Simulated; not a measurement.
This run on ThGe2Rh2 needs a look.

input.yaml

```yaml
crystal:
  lattice:
    - [-2.115, 2.115, 5.021]
    - [2.115, -2.115, 5.021]
    - [2.115, 2.115, -5.021]
  atoms:
    - { symbol: Th, position: [0.0, 0.0, 0.0] }
    - { symbol: Rh, position: [0.25, 0.75, 0.5] }
    - { symbol: Rh, position: [0.75, 0.25, 0.5] }
    - { symbol: Ge, position: [0.625, 0.625, 0.0] }
    - { symbol: Ge, position: [0.375, 0.375, 0.0] }
hamiltonian:
  xc: scan0x
  pseudopotentials: { kind: nc_fr, accuracy: standard }
  dispersion: d3bj
magnetization:
  noncollinear: true
  spin_orbit: true
kpoints:
  mp_grid: { grid: [9, 9, 9] }
scf:
  occupations: { method: tetrahedron }
  max_iter: 100
output:
  forces: true
  stress: true
```

Potentials or basis: PseudoDojo standard with own actinide files.

Run with:

```sh
$ dft run input.yaml --threads 2 --pin off --max-ram 5120MiB --backend cpu --events-out ev --progress --plain --runs-dir out
```

Output:

```text
Error: YAML parse error: error: line 13 column 7: hamiltonian.xc: unknown variant `scan0x`, expected one of `lda`, `lda-pw`, `pw92`, `pbe`, `pbesol`, `rpbe`, `revpbe`, `blyp`, `pbe0`, `revpbe0`, `b3lyp`, `b3lyp5`, `hse06`, `wpbeh`, `hiss`, `lc_wpbe`, `cam_b3lyp`, `hf`, `r2scan`, `r2scanh`, `r2scan0`, `r2scan50`
  --> <input>:13:7
   |
11 |     - { symbol: Ge, position: [0.375, 0.375, 0.0] }
12 | hamiltonian:
13 |   xc: scan0x
   |       ^ hamiltonian.xc: unknown variant `scan0x`, expected one of `lda`, `lda-pw`, `pw92`, `pbe`, `pbesol`, `rpbe`, `revpbe`, `blyp`, `pbe0`, `revpbe0`, `b3lyp`, `b3lyp5`, `hse06`, `wpbeh`, `hiss`, `lc_wpbe`, `cam_b3lyp`, `hf`, `r2scan`, `r2scanh`, `r2scan0`, `r2scan50`
14 |   pseudopotentials: { kind: nc_fr, accuracy: standard }
15 |   dispersion: d3bj
   |
```

Question: Diagnose the run.

Answer: The program refused the input. The input holds a flaw that was put in on purpose: an unknown functional (hamiltonian.xc = scan0x).

Timing: the revPBE+D3(BJ) single point with spin-orbit coupling behind this (5 atoms in its input) lasted 0.02 s of wall time on 2 threads of Arm Neoverse V2. The host was shared, and the program was a development build.
